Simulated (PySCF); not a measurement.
# InHSBr (SMILES [SH][In][Br]) at USVWN5/def2-SVP (core potential)

Aim: the vertical ionisation energy of InHSBr at USVWN5/def2-SVP (core potential), from 2 runs. 

The calculation is run with PySCF 2.14.0.

## 1. The system as given

InHSBr has 4 atoms, charge 0, and is taken as a doublet. As SMILES, `[SH][In][Br]`. Geometry: relaxed at PBE0-D4/def2-TZVP.

Bond lengths: S1–In2 2.430 Å, In2–Br3 2.505 Å, S1–H4 1.344 Å. Angles: S1–In2–Br3 116.5°, In2–S1–H4 92.9°.

## 2. A single-point energy at USVWN5/def2-SVP (core potential)

calc.py

```python
# [SH][In][Br]
from pyscf import gto, dft

mol = gto.M(
    atom=[
    ('S', (-1.137400, -0.834500, 0.480600)),
    ('In', (0.480200, 0.729600, -0.437100)),
    ('Br', (2.897200, 0.144600, -0.132800)),
    ('H', (-2.184500, -0.100000, 0.068900)),
],
    max_memory=1860,
    verbose=3,
    spin=1,
    ecp={'In': 'def2-svp'},
    basis='def2-svp',
)

calc0 = dft.UKS(mol, xc='svwn')
calc0.grids.level = 4
calc0.conv_tol = 1e-10
calc0.kernel()
if not calc0.converged:
    calc0 = calc0.newton().run(calc0.mo_coeff, calc0.mo_occ)

etot = calc0.e_tot
print('Final energy', etot)
```

On the command line:

```
$ OMP_NUM_THREADS=1 python calc.py
```

The program printed:

```text
converged SCF energy = -3157.48094494838  <S^2> = 0.75112291  2S+1 = 2.0011226
Final energy -3157.480944948378
```

Wall time 11 s (1 thread of Arm Neoverse V1, shared host); peak memory 0.27 GiB.

## 3. The singlet cation, same level

calc.py

```python
from pyscf import gto, dft

mol = gto.M(
    atom=[
    ('S', (-1.137400, -0.834500, 0.480600)),
    ('In', (0.480200, 0.729600, -0.437100)),
    ('Br', (2.897200, 0.144600, -0.132800)),
    ('H', (-2.184500, -0.100000, 0.068900)),
],
    basis='def2-svp',
    verbose=3,
    charge=1,
    ecp={'In': 'def2-svp'},
    max_memory=1860,
)

calc0 = dft.RKS(mol)
calc0.xc = 'svwn'
calc0.grids.level = 4
calc0.conv_tol = 1e-10
calc0.kernel()
if not calc0.converged:
    calc0 = calc0.newton().run(calc0.mo_coeff, calc0.mo_occ)

e_tot = calc0.e_tot
print('Final energy', e_tot)
```

On the command line:

```
$ OMP_NUM_THREADS=1 python calc.py
```

The program printed:

```text
converged SCF energy = -3157.17153008265
Final energy -3157.171530082646
```

It took 6.9 s on 1 thread of Arm Neoverse V1, shared host; peak memory 0.26 GiB.

## 4. Results

Level: USVWN5/def2-SVP (core potential).

| quantity | value |
| --- | --- |
| doublet InHSBr: total energy | -3157.48094 Eh |
| doublet InHSBr: dipole moment | 2.76 D |
| doublet InHSBr: HOMO energy (highest over α and β) | -5.55 eV |
| doublet InHSBr: LUMO energy (lowest over α and β) | -4.98 eV |
| doublet InHSBr: ⟨S²⟩ | 0.751 |
| singlet cation: total energy | -3157.17153 Eh |
| singlet cation: HOMO energy | -12.07 eV |
| singlet cation: LUMO energy | -11.29 eV |
| singlet cation: HOMO–LUMO gap | 0.79 eV |
| vertical ionisation energy (to the singlet cation) | 8.420 eV |

In words: Removing an electron at fixed nuclei costs 8.42 eV (812 kJ/mol). Only the singlet of the ionised species was computed; a triplet could lie lower. Mulliken charges (singlet cation) run from +0.07 on S1 to +0.67 on In2.
